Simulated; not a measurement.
# Zr3Cd: candidate structures, part 3 of 4

Which of 2 starting structures gives the lowest energy for Zr3Cd? Each is relaxed alike.

DFT PBE, scalar-relativistic, plane waves, PAW. Earlier steps stand in the parts before.

**8. The relaxation (candidate B)**

input.yaml, as its differences from that of step 7:

```diff
@@ -17,3 +17,3 @@
 kpoints:
-  mp_grid: { grid: [3, 3, 4] }
+  mp_grid: { grid: [6, 6, 8] }
 hamiltonian:
@@ -22,3 +22,2 @@
   occupations: { method: gaussian, width: 0.1 }
-  lower_state_search: "off"
 output:
@@ -27 +26,6 @@
   eigenvalues: true
+relax:
+  adjacent_minimum: "off"
+  f_tol: 0.01
+  max_steps: 80
+  cell: { stress_tol: 0.05 }
```

Launch:

```sh
dft run input.yaml --threads 1 --pin off --max-ram 2560MiB --backend cpu --events-out ev --progress --plain --runs-dir out
```

What it wrote:

```text
Warning: RAYON_NUM_THREADS=1 ignored (pool sized by the plan → 1); use --threads N
Engine: dft, x86_64-unknown-linux-gnu
Pseudopotentials: kind: paw
Pseudopotential: Zr, paw, valence charge 12, recommended cutoff 420 eV (normal), Zr.paw
Pseudopotential: Cd, paw, valence charge 20, recommended cutoff 420 eV (normal), Cd.paw
Functional definition: PBE
  parameter kappa = 0.804
  parameter beta = 0.06672455060314922
  exchange = pbe_x(kappa = kappa, mu = beta*pi^2/3)
  correlation = pbe_c(beta = beta)
Crystal: 8 atoms, lattice volume = 178.302 Å³
Basis set: ecut = 420 eV, 3485 PW (Γ), exchange–correlation on 90×90×72 points (8 copies of the dense FFT grid, shifted against one another)
Bands: 68, of which v1, the nominal top of the filled ones, is band 56 counted from 1 (55 counted from 0)
Symmetry: 24 space group operations
Space group: P63/mmc (ITA 194), of the structure as read, at distance tolerance 5.6e-5 Å
k-points: 35 of 288
Non-local potential: Zr, projectors of the file, l = 0: 3, l = 1: 2, l = 2: 2, l = 3: 2
Non-local potential: Cd, projectors of the file, l = 0: 3, l = 1: 2, l = 2: 2, l = 3: 1
PAW form: soft (Blöchl's): semilocal exchange-correlation on the pseudo side does not see the compensation charge
PAW one-centre angular grid: Zr, 590 points (default); XC on 64 Gauss nodes
PAW one-centre angular grid: Cd, 590 points (default); XC on 64 Gauss nodes
Initial density: superposition of atomic densities (neutral atoms: chi_scale 0, normalization atom), corrected by the library's trained network
Initial wavefunctions: pseudopotential atomic-orbital guess
Functional: x = pbe(κ = 0.804, μ = 0.2195149727645171), c = pbe(β = 0.06672455060314922)
SCF iter   1: F=—  HF=-41612.239660 eV  |F-HF|=—  |Δ(HF+E_count)|=         —  Δρ=4.05e-3  dr2=6.72e-2  ethr=1.77e-3  ⟨swp⟩=4.5  Hψ=7515  notcnv=0
preconditioner: auto → Kerker (q_TF=auto, 2.525 Å⁻¹)  [metal: Δε(μ)=0.014 eV  Ē_g=6.044 eV  σ=0.100 eV  W_gap=0.08  n_scr=46 (ndim 8)  ℏωp=19.3 eV  f_vac=0.000  D(μ)=13.74/eV (n_scr^D=150)]
SCF iter   2: F=—  HF=-41612.232448 eV  |F-HF|=—  |Δ(HF+E_count)|=   7.21e-3  Δρ=2.40e-3  dr2=3.13e-2  ethr=6.00e-5  ⟨swp⟩=1.0  Hψ=2766  notcnv=0
SCF iter   3: F=—  HF=-41612.226071 eV  |F-HF|=—  |Δ(HF+E_count)|=   6.38e-3  Δρ=3.93e-4  dr2=2.31e-4  ethr=2.79e-5  ⟨swp⟩=2.0  Hψ=2717  notcnv=0
SCF iter   4: F=—  HF=-41612.226026 eV  |F-HF|=—  |Δ(HF+E_count)|=   4.57e-5  Δρ=1.50e-4  dr2=3.89e-5  ethr=2.07e-7  ⟨swp⟩=2.3  Hψ=3496  notcnv=0
SCF iter   5: F=—  HF=-41612.225971 eV  |F-HF|=—  |Δ(HF+E_count)|=   5.45e-5  Δρ=4.31e-5  dr2=5.23e-6  ethr=3.47e-8  ⟨swp⟩=2.0  Hψ=3965  notcnv=0
SCF iter   6: F=—  HF=-41612.225970 eV  |F-HF|=—  |Δ(HF+E_count)|=   1.13e-6  Δρ=9.09e-6  dr2=2.19e-7  ethr=4.67e-9  ⟨swp⟩=2.0  Hψ=3060  notcnv=0
SCF iter   7: F=-41612.225970 eV  HF=-41612.225970 eV  |F-HF|=8.00e-11  |Δ(HF+E_count)|=   3.00e-8  Δρ=1.74e-6  dr2=4.11e-9  ethr=8.93e-11  ⟨swp⟩=8.5  Hψ=7658  notcnv=0
SCF 1 converged in 7 iterations: F = -41612.225970 eV  dr2 = 4.11e-9
relax step   1: F+E_penalty+E_count = -41612.22596995 eV  Δ(F+E_penalty+E_count) = +0.000e0 eV  max|allowed force component| = 1.609e-1 eV/Å  Δτ_max = 0.0000 Å  P = +0.277 GPa  Ω = 178.302 Å³  (7 SCF iters, dr2 threshold 1.00e-7 eV, accepted)
Crystal: 8 atoms, lattice volume = 179.435 Å³
Basis set: ecut = 420 eV, 3533 PW (Γ), exchange–correlation on 90×90×72 points (8 copies of the dense FFT grid, shifted against one another)
Initial density: handed on by an earlier stage of this run
Initial wavefunctions: those handed on with the density
iter 1 solved again at ethr=1.66e-4 eV; its pass at ethr=3.10e-3 eV (dr2=1.86e-1 eV) is discarded
SCF iter   1: F=—  HF=-41612.289845 eV  |F-HF|=—  |Δ(HF+E_count)|=         —  Δρ=5.32e-3  dr2=1.88e-1  ethr=1.66e-4  ⟨swp⟩=1.0  Hψ=10795  notcnv=0
preconditioner: auto → Kerker (q_TF=auto, 2.522 Å⁻¹)  [metal: Δε(μ)=0.002 eV  Ē_g=6.014 eV  σ=0.100 eV  W_gap=0.01  n_scr=46 (ndim 8)  ℏωp=19.2 eV  f_vac=0.000  D(μ)=12.94/eV (n_scr^D=138)]
SCF iter   2: F=—  HF=-41612.264444 eV  |F-HF|=—  |Δ(HF+E_count)|=   2.54e-2  Δρ=3.17e-3  dr2=7.46e-2  ethr=1.66e-4  ⟨swp⟩=1.2  Hψ=2388  notcnv=0
SCF iter   3: F=—  HF=-41612.248834 eV  |F-HF|=—  |Δ(HF+E_count)|=   1.56e-2  Δρ=4.29e-4  dr2=5.87e-4  ethr=6.66e-5  ⟨swp⟩=2.0  Hψ=2874  notcnv=0
SCF iter   4: F=—  HF=-41612.248614 eV  |F-HF|=—  |Δ(HF+E_count)|=   2.20e-4  Δρ=1.12e-4  dr2=6.44e-5  ethr=5.24e-7  ⟨swp⟩=2.0  Hψ=2881  notcnv=0
SCF iter   5: F=—  HF=-41612.248598 eV  |F-HF|=—  |Δ(HF+E_count)|=   1.51e-5  Δρ=3.69e-5  dr2=2.10e-6  ethr=5.75e-8  ⟨swp⟩=3.0  Hψ=4463  notcnv=0
SCF iter   6: F=-41612.248598 eV  HF=-41612.248598 eV  |F-HF|=1.31e-7  |Δ(HF+E_count)|=   5.69e-7  Δρ=1.03e-5  dr2=2.29e-7  ethr=7.14e-10  ⟨swp⟩=6.5  Hψ=8436  notcnv=0
SCF 2 converged in 6 iterations: F = -41612.248598 eV  dr2 = 2.29e-7
relax step   2: F+E_penalty+E_count = -41612.24859779 eV  Δ(F+E_penalty+E_count) = -2.263e-2 eV  max|allowed force component| = 1.861e-1 eV/Å  Δτ_max = 0.0332 Å  P = -0.463 GPa  Ω = 179.435 Å³  energy of the carried Pulay correction = -1.980e-4 eV  (6 SCF iters, dr2 threshold 8.00e-7 eV, accepted)
Crystal: 8 atoms, lattice volume = 178.425 Å³
Basis set: ecut = 420 eV, 3509 PW (Γ), exchange–correlation on 90×90×72 points (8 copies of the dense FFT grid, shifted against one another)
iter 1 solved again at ethr=5.06e-5 eV; its pass at ethr=3.10e-3 eV (dr2=5.67e-2 eV) is discarded
SCF iter   1: F=—  HF=-41612.273291 eV  |F-HF|=—  |Δ(HF+E_count)|=         —  Δρ=2.70e-3  dr2=5.81e-2  ethr=5.06e-5  ⟨swp⟩=1.0  Hψ=8456  notcnv=0
preconditioner: auto → Kerker (q_TF=auto, 2.525 Å⁻¹)  [metal: Δε(μ)=0.020 eV  Ē_g=5.958 eV  σ=0.100 eV  W_gap=0.11  n_scr=46 (ndim 8)  ℏωp=19.3 eV  f_vac=0.000  D(μ)=12.88/eV (n_scr^D=136)]
SCF iter   2: F=—  HF=-41612.265912 eV  |F-HF|=—  |Δ(HF+E_count)|=   7.38e-3  Δρ=1.64e-3  dr2=2.37e-2  ethr=5.06e-5  ⟨swp⟩=1.2  Hψ=2389  notcnv=0
SCF iter   3: F=—  HF=-41612.261027 eV  |F-HF|=—  |Δ(HF+E_count)|=   4.88e-3  Δρ=2.28e-4  dr2=1.44e-4  ethr=2.11e-5  ⟨swp⟩=2.0  Hψ=2877  notcnv=0
SCF iter   4: F=—  HF=-41612.260927 eV  |F-HF|=—  |Δ(HF+E_count)|=   1.00e-4  Δρ=6.75e-5  dr2=1.87e-5  ethr=1.29e-7  ⟨swp⟩=2.0  Hψ=2900  notcnv=0
iter 5 did not close the SCF: its close was put off for the readings that it lacked (scf_convergence_deferred on its scf_iter line)
SCF iter   5: F=-41612.260922 eV  HF=-41612.260923 eV  |F-HF|=4.38e-7  |Δ(HF+E_count)|=   4.69e-6  Δρ=2.01e-5  dr2=6.36e-7  ethr=1.67e-8  ⟨swp⟩=2.0  Hψ=3228  notcnv=0
SCF iter   6: F=-41612.260922 eV  HF=-41612.260922 eV  |F-HF|=4.41e-8  |Δ(HF+E_count)|=   1.44e-7  Δρ=5.39e-6  dr2=6.40e-8  ethr=5.68e-10  ⟨swp⟩=2.7  Hψ=8915  notcnv=0
SCF 3 converged in 6 iterations: F = -41612.260922 eV  dr2 = 6.40e-8
relax step   3: F+E_penalty+E_count = -41612.26092233 eV  Δ(F+E_penalty+E_count) = -1.232e-2 eV  max|allowed force component| = 8.899e-3 eV/Å  Δτ_max = 0.0190 Å  P = +0.084 GPa  Ω = 178.425 Å³  energy of the carried Pulay correction = -2.151e-5 eV  (6 SCF iters, dr2 threshold 8.00e-7 eV, accepted)
Crystal: 8 atoms, lattice volume = 178.679 Å³
iter 1 solved again at ethr=1.69e-7 eV; its pass at ethr=3.10e-3 eV (dr2=1.89e-4 eV) is discarded
SCF iter   1: F=—  HF=-41612.261087 eV  |F-HF|=—  |Δ(HF+E_count)|=         —  Δρ=1.87e-4  dr2=2.15e-4  ethr=1.69e-7  ⟨swp⟩=2.1  Hψ=10225  notcnv=0
preconditioner: auto → Kerker (q_TF=auto, 2.524 Å⁻¹)  [metal: Δε(μ)=0.008 eV  Ē_g=5.991 eV  σ=0.100 eV  W_gap=0.05  n_scr=46 (ndim 8)  ℏωp=19.2 eV  f_vac=0.000  D(μ)=13.04/eV (n_scr^D=138)]
SCF iter   2: F=—  HF=-41612.261067 eV  |F-HF|=—  |Δ(HF+E_count)|=   2.01e-5  Δρ=9.99e-5  dr2=7.96e-5  ethr=1.69e-7  ⟨swp⟩=1.2  Hψ=2396  notcnv=0
SCF iter   3: F=—  HF=-41612.261061 eV  |F-HF|=—  |Δ(HF+E_count)|=   5.59e-6  Δρ=2.94e-5  dr2=4.63e-6  ethr=7.11e-8  ⟨swp⟩=2.0  Hψ=2871  notcnv=0
SCF iter   4: F=—  HF=-41612.260979 eV  |F-HF|=—  |Δ(HF+E_count)|=   8.28e-5  Δρ=9.25e-6  dr2=1.59e-7  ethr=4.14e-9  ⟨swp⟩=2.0  Hψ=3231  notcnv=0
iter 5 did not close the SCF: its close was put off for the readings that it lacked (scf_convergence_deferred on its scf_iter line)
SCF iter   5: F=-41612.260979 eV  HF=-41612.260979 eV  |F-HF|=3.06e-9  |Δ(HF+E_count)|=   3.69e-8  Δρ=2.06e-6  dr2=6.50e-9  ethr=1.42e-10  ⟨swp⟩=2.0  Hψ=4277  notcnv=0
SCF iter   6: F=-41612.260979 eV  HF=-41612.260979 eV  |F-HF|=1.16e-10  |Δ(HF+E_count)|=   1.11e-9  Δρ=2.74e-7  dr2=2.06e-10  ethr=5.81e-12  ⟨swp⟩=2.0  Hψ=7283  notcnv=0
SCF 4 converged in 6 iterations: F = -41612.260979 eV  dr2 = 2.06e-10
relax step   4: F+E_penalty+E_count = -41612.26097854 eV  Δ(F+E_penalty+E_count) = -5.620e-5 eV  max|allowed force component| = 1.681e-3 eV/Å  Δτ_max = 0.0007 Å  P = -0.050 GPa  Ω = 178.679 Å³  energy of the carried Pulay correction = -6.597e-5 eV  (6 SCF iters, dr2 threshold 3.76e-8 eV, accepted)
Crystal: 8 atoms, lattice volume = 178.570 Å³
iter 1 solved again at ethr=8.44e-9 eV; its pass at ethr=3.10e-3 eV (dr2=9.45e-6 eV) is discarded
SCF iter   1: F=—  HF=-41612.261013 eV  |F-HF|=—  |Δ(HF+E_count)|=         —  Δρ=6.36e-5  dr2=1.33e-5  ethr=8.44e-9  ⟨swp⟩=2.0  Hψ=10222  notcnv=0
preconditioner: auto → Kerker (q_TF=auto, 2.524 Å⁻¹)  [metal: Δε(μ)=0.009 eV  Ē_g=5.986 eV  σ=0.100 eV  W_gap=0.05  n_scr=46 (ndim 8)  ℏωp=19.3 eV  f_vac=0.000  D(μ)=13.03/eV (n_scr^D=138)]
SCF iter   2: F=—  HF=-41612.261016 eV  |F-HF|=—  |Δ(HF+E_count)|=   2.93e-6  Δρ=2.88e-5  dr2=3.59e-6  ethr=8.44e-9  ⟨swp⟩=2.0  Hψ=2800  notcnv=0
SCF iter   3: F=—  HF=-41612.261015 eV  |F-HF|=—  |Δ(HF+E_count)|=   1.07e-6  Δρ=7.70e-6  dr2=2.53e-7  ethr=3.20e-9  ⟨swp⟩=2.0  Hψ=3136  notcnv=0
iter 4 did not close the SCF: its close was put off for the readings that it lacked (scf_convergence_deferred on its scf_iter line)
SCF iter   4: F=-41612.261015 eV  HF=-41612.261015 eV  |F-HF|=1.35e-9  |Δ(HF+E_count)|=   7.50e-8  Δρ=2.23e-6  dr2=6.11e-9  ethr=2.26e-10  ⟨swp⟩=2.0  Hψ=3233  notcnv=0
iter 5 did not close the SCF: its close was put off for the readings that it lacked (scf_convergence_deferred on its scf_iter line)
SCF iter   5: F=-41612.261015 eV  HF=-41612.261015 eV  |F-HF|=8.73e-11  |Δ(HF+E_count)|=  7.71e-10  Δρ=3.92e-7  dr2=2.67e-10  ethr=5.45e-12  ⟨swp⟩=2.0  Hψ=3957  notcnv=0
SCF iter   6: F=-41612.261015 eV  HF=-41612.261015 eV  |F-HF|=0.00e0  |Δ(HF+E_count)|=  7.28e-12  Δρ=5.34e-8  dr2=5.45e-12  ethr=1.00e-12  ⟨swp⟩=2.0  Hψ=5585  notcnv=0
SCF 5 converged in 6 iterations: F = -41612.261015 eV  dr2 = 5.45e-12
relax step   5: F+E_penalty+E_count = -41612.26101507 eV  Δ(F+E_penalty+E_count) = -3.653e-5 eV  max|allowed force component| = 4.742e-4 eV/Å  Δτ_max = 0.0003 Å  P = +0.004 GPa  Ω = 178.570 Å³  energy of the carried Pulay correction = -4.695e-5 eV  (6 SCF iters, dr2 threshold 7.90e-9 eV, accepted)
Initial wavefunctions: pseudopotential atomic-orbital guess (no wavefunctions were taken with the density)
iter 1 solved again at ethr=1.31e-7 eV; its pass at ethr=3.10e-3 eV (dr2=1.46e-4 eV) is discarded
SCF iter   1: F=—  HF=-41612.261119 eV  |F-HF|=—  |Δ(HF+E_count)|=         —  Δρ=3.23e-5  dr2=2.31e-7  ethr=1.31e-7  ⟨swp⟩=3.0  Hψ=12773  notcnv=0
preconditioner: auto → Kerker (q_TF=auto, 2.524 Å⁻¹)  [metal: Δε(μ)=0.009 eV  Ē_g=5.988 eV  σ=0.100 eV  W_gap=0.05  n_scr=46 (ndim 8)  ℏωp=19.3 eV  f_vac=0.000  D(μ)=13.03/eV (n_scr^D=138)]
SCF iter   2: F=—  HF=-41612.261071 eV  |F-HF|=—  |Δ(HF+E_count)|=   4.85e-5  Δρ=1.69e-5  dr2=6.15e-8  ethr=2.07e-10  ⟨swp⟩=2.0  Hψ=4137  notcnv=0
SCF iter   3: F=—  HF=-41612.261071 eV  |F-HF|=—  |Δ(HF+E_count)|=   3.21e-7  Δρ=6.63e-7  dr2=2.16e-10  ethr=5.49e-11  ⟨swp⟩=2.8  Hψ=4436  notcnv=0
iter 4 did not close the SCF: its close was put off for the readings that it lacked (scf_convergence_deferred on its scf_iter line)
SCF iter   4: F=-41612.261071 eV  HF=-41612.261071 eV  |F-HF|=7.28e-12  |Δ(HF+E_count)|=  3.20e-10  Δρ=1.80e-7  dr2=2.78e-11  ethr=1.00e-12  ⟨swp⟩=2.1  Hψ=2635  notcnv=0
iter 5 did not close the SCF: its close was put off for the readings that it lacked (scf_convergence_deferred on its scf_iter line)
SCF iter   5: F=-41612.261071 eV  HF=-41612.261071 eV  |F-HF|=1.46e-11  |Δ(HF+E_count)|=  1.46e-11  Δρ=4.95e-8  dr2=3.80e-12  ethr=1.00e-12  ⟨swp⟩=1.0  Hψ=2380  notcnv=0
iter 6 did not close the SCF: its close was put off for the readings that it lacked (scf_convergence_deferred on its scf_iter line)
SCF iter   6: F=-41612.261071 eV  HF=-41612.261071 eV  |F-HF|=0.00e0  |Δ(HF+E_count)|=  1.46e-11  Δρ=1.12e-8  dr2=2.77e-13  ethr=1.00e-12  ⟨swp⟩=1.0  Hψ=2380  notcnv=0
iter 7 did not close the SCF: its close was put off for the readings that it lacked (scf_convergence_deferred on its scf_iter line)
SCF iter   7: F=-41612.261071 eV  HF=-41612.261071 eV  |F-HF|=7.28e-12  |Δ(HF+E_count)|=  1.46e-11  Δρ=2.06e-9  dr2=6.37e-15  ethr=1.00e-12  ⟨swp⟩=1.0  Hψ=2380  notcnv=0
SCF iter   8: F=-41612.261071 eV  HF=-41612.261071 eV  |F-HF|=7.28e-12  |Δ(HF+E_count)|=  7.28e-12  Δρ=3.54e-10  dr2=2.12e-16  ethr=1.00e-12  ⟨swp⟩=1.0  Hψ=4916  notcnv=0
SCF 6 converged in 8 iterations: F = -41612.261071 eV  dr2 = 2.12e-16
relax step   6: F+E_penalty+E_count = -41612.26107113 eV  Δ(F+E_penalty+E_count) = -5.606e-5 eV  max|allowed force component| = 4.558e-4 eV/Å  Δτ_max = 0.0000 Å  P = +0.004 GPa  Ω = 178.570 Å³  stress off target by 8.29e-3 GPa  SCF on the basis re-selected at this cell (its energy is not comparable with the rows above)  (8 SCF iters)
basis re-selected at this cell: Δ(F+E_penalty+E_count) = -5.606e-5 eV, ΔP = -0.000 GPa vs the last step (what re-selecting the basis moved, of the pressure what is left beyond the Pulay correction that the steps carried, after the strain that the cell walked since its last selection, with what the two solves' SCF thresholds leave and, on support functions, any second-order correction that the steps lacked; it is no measure of the basis error at this ecutwfc). This SCF's stress stands 8.29e-3 GPa from its target on what of the cell is left free (relax.cell.stress_tol is 5.00e-2 GPa) and its largest allowed force component is 4.56e-4 eV/Å (relax.f_tol is 1.00e-2 eV/Å): within both
SCF converged after 8 iterations
Free energy (F): -41612.261071 eV
Harris-Foulkes:  -41612.261071 eV  (|F-HF|=7.28e-12)
Internal energy: -41612.195936 eV  (E = F + TS)
E sigma→0 (E₀):  -41612.228504 eV
Entropy (-TS):   -0.065135 eV (-8.142 meV/atom)
Fermi energy:    14.224460 eV
--- Per-component energies (eV) ---
  E_band       = -1325.839249
  E_kinetic    = 3005.130167
  E_local      = -10350.464875  (includes V_loc(G=0)·N_el)
  E_nonlocal   = 546.042672
  E_hartree    = 4308.745149
  E_xc         = -1324.758509
  E_vxc        = -1590.883052  (∫ρ·V_xc dr)
  E_paw        = -25885.123555  (= ΣΔE_a)
  E_vpaw       = -1553.154633  (= ΣTr[D̂ρ^β])
  E_aug_tail   = 0.000175  (compensation charges beyond the density's cutoff)
  E_ewald      = -11911.767160
  E_smearing   = -0.065135  (= −TS)
  E_closure    = 0.000000  (closes the sum)
  Σ components = -41612.261071   (vs F -41612.261071, Δ=0.00e0)
--- Forces (eV/Å), atoms counted from 1 ---
  atom   1  Zr     0.00000000     0.00045580     0.00000000
  atom   2  Zr    -0.00039474     0.00022790     0.00000000
  atom   3  Zr    -0.00039474    -0.00022790     0.00000000
  atom   4  Zr    -0.00000000    -0.00045580     0.00000000
  atom   5  Zr     0.00039474    -0.00022790    -0.00000000
  atom   6  Zr     0.00039474     0.00022790    -0.00000000
  atom   7  Cd     0.00000000     0.00000000     0.00000000
  atom   8  Cd     0.00000000    -0.00000000     0.00000000
  max |Σ_I F_I| component: 1.73e-18 eV/Å
--- Stress (GPa, compression-positive) ---
        0.002166       0.000000       0.000000
       -0.000000       0.002166       0.000000
        0.000000       0.000000       0.008295
  P = ⅓ Tr σ = 0.0042 GPa (0.042 kbar)
--- Band table (eV; the first three rows and the last of 35) ---
  k-point 0: bands = ["-88.0150", "-88.0150", "-49.0502", "-49.0502", "-49.0502", "-49.0502", "-49.0469", "-49.0468", "-34.3878", "-34.2858", "-34.2748", "-34.2748", "-34.2255", "-34.2255", "-12.8669", "-12.7542", "-12.6997", "-12.5801", "-12.5801", "-12.5236", "-12.5236", "-12.4771", "-12.4771", "-12.2714", "-12.1529", "-12.1529", "-12.0696", "-12.0459", "-12.0036", "-12.0036", "-11.9966", "-11.9966", "5.9658", "5.9658", "5.9732", "6.0053", "6.0053", "6.0114", "6.0119", "6.0119", "6.1352", "6.1352", "7.7801", "9.9469", "11.8408", "11.9814", "12.4250", "12.5529", "12.5529", "13.1279", "13.1279", "13.4524", "13.4524", "13.8031", "13.8031", "14.1494", "14.6023", "14.6364", "15.1110", "15.1110", "15.2170", "15.4289", "15.4289", "17.2622", "17.2622", "17.4819", "17.4819", "17.5388"]
  k-point 1: bands = ["-88.0150", "-88.0150", "-49.0502", "-49.0502", "-49.0502", "-49.0502", "-49.0469", "-49.0468", "-34.3839", "-34.2897", "-34.2730", "-34.2730", "-34.2274", "-34.2274", "-12.8639", "-12.7718", "-12.6634", "-12.6212", "-12.6212", "-12.5433", "-12.5433", "-12.4199", "-12.4199", "-12.2630", "-12.1477", "-12.1477", "-12.0935", "-12.0547", "-12.0042", "-12.0042", "-11.9960", "-11.9960", "5.9677", "5.9677", "5.9745", "5.9750", "5.9750", "6.0124", "6.0412", "6.0412", "6.1288", "6.1288", "7.8940", "9.8730", "11.8214", "12.0783", "12.2734", "12.6143", "12.6143", "13.1237", "13.1237", "13.4108", "13.4108", "13.8149", "13.8149", "13.9172", "14.5006", "15.0435", "15.2789", "15.2789", "15.3253", "15.3518", "15.3518", "17.2775", "17.2775", "17.3353", "17.3353", "17.3456"]
  k-point 2: bands = ["-88.0150", "-88.0150", "-49.0502", "-49.0502", "-49.0502", "-49.0502", "-49.0469", "-49.0468", "-34.3729", "-34.3008", "-34.2676", "-34.2676", "-34.2327", "-34.2327", "-12.8554", "-12.7937", "-12.6678", "-12.6678", "-12.5901", "-12.5901", "-12.5879", "-12.3282", "-12.3282", "-12.2391", "-12.1609", "-12.1409", "-12.1409", "-12.0796", "-12.0056", "-12.0056", "-11.9963", "-11.9963", "5.9517", "5.9517", "5.9704", "5.9704", "5.9792", "6.0129", "6.0647", "6.0647", "6.1126", "6.1126", "8.2198", "9.7266", "11.4660", "11.8451", "12.6830", "12.7480", "12.7480", "13.0369", "13.0369", "13.4682", "13.4682", "13.7525", "13.8705", "13.8705", "14.2498", "15.1776", "15.1776", "15.5793", "15.5793", "15.6242", "15.6460", "16.8809", "17.0858", "17.0858", "17.2179", "17.2179"]
  k-point 34: bands = ["-88.0150", "-88.0150", "-49.0502", "-49.0502", "-49.0502", "-49.0502", "-49.0468", "-49.0468", "-34.2990", "-34.2990", "-34.2885", "-34.2885", "-34.2502", "-34.2502", "-12.6419", "-12.6419", "-12.6065", "-12.6065", "-12.5638", "-12.5638", "-12.3869", "-12.3869", "-12.3458", "-12.3458", "-12.2253", "-12.2253", "-12.1920", "-12.1920", "-12.0972", "-12.0972", "-12.0642", "-12.0642", "6.0322", "6.0322", "6.0432", "6.0432", "6.0553", "6.0553", "6.0627", "6.0627", "6.0903", "6.0903", "10.1361", "10.1361", "11.3058", "11.3058", "12.0527", "12.0527", "12.8551", "12.8551", "13.5946", "13.5946", "13.7948", "13.7948", "13.8375", "13.8375", "14.2194", "14.2194", "14.9357", "14.9357", "15.6024", "15.6024", "15.7114", "15.7114", "16.5770", "16.5770", "16.5863", "16.5863"]
--- Relaxed structure (5 steps of the walk, 5 accepted, 1 SCFs on fresh bases) ---
  F+E_penalty+E_count = -41612.26107113 eV   max|allowed force component| = 4.558e-4 eV/Å   (the final SCF, on the basis selected at the relaxed cell)
  cell:  # Å, volume = 178.5701 Å³
    - [6.297461171855807, 0.0, -1.250166087428314e-18]
    - [-3.1487305859279036, 5.45376135417325, 6.250830437141568e-19]
    - [-1.0034511761878076e-18, -1.5996589584859731e-34, 5.199325925006488]
  atoms:
    - { symbol: Zr, position: [0.8316242859754065, 0.663248571950813, 0.25] }
    - { symbol: Zr, position: [0.16837571402459345, 0.8316242859754063, 0.75] }
    - { symbol: Zr, position: [0.3367514280491871, 0.16837571402459356, 0.25] }
    - { symbol: Zr, position: [0.16837571402459356, 0.3367514280491871, 0.75] }
    - { symbol: Zr, position: [0.8316242859754065, 0.16837571402459356, 0.25] }
    - { symbol: Zr, position: [0.6632485719508128, 0.8316242859754063, 0.75] }
    - { symbol: Cd, position: [0.3333333333333333, 0.6666666666666667, 0.25] }
    - { symbol: Cd, position: [0.6666666666666667, 0.3333333333333333, 0.75] }
```

Wall time 2.2 min (1 thread of Intel Xeon Platinum 8488C (Sapphire Rapids), shared host); peak memory 0.68 GiB.

Step by step:

```
step  energy from step 1 (eV/cell)  largest force component (eV/Å)  pressure (GPa)  volume (Å³)
   1                        0.0000                          0.1609            0.28       178.30
   2                       -0.0226                          0.1861           -0.46       179.44
   3                       -0.0350                          0.0089            0.08       178.42
   4                       -0.0350                          0.0017           -0.05       178.68
   5                       -0.0350                          0.0005            0.00       178.57
   6                       -0.0351                          0.0005            0.00       178.57
```

Step 1 is the start. Step 6 repeats the geometry before it on a plane-wave basis chosen anew for that cell, so its energy need not be comparable with the rows above.

|  | before | after | change |
| --- | --- | --- | --- |
| a (Å) | 6.354 | 6.297 | -0.9 % |
| b (Å) | 6.354 | 6.297 | -0.9 % |
| c (Å) | 5.100 | 5.199 | +1.9 % |
| volume (Å³/atom) | 22.29 | 22.32 | +0.2 % |
| shortest distance (Å) | 3.139 | 3.116 | -0.7 % |
| space group (0.01 Å) | P6_3/mmc | P6_3/mmc | same |

Forces and stress were held to the start's 24 operations: a distortion of lower symmetry was not tested.

(Part 3 of 4 ends here.)
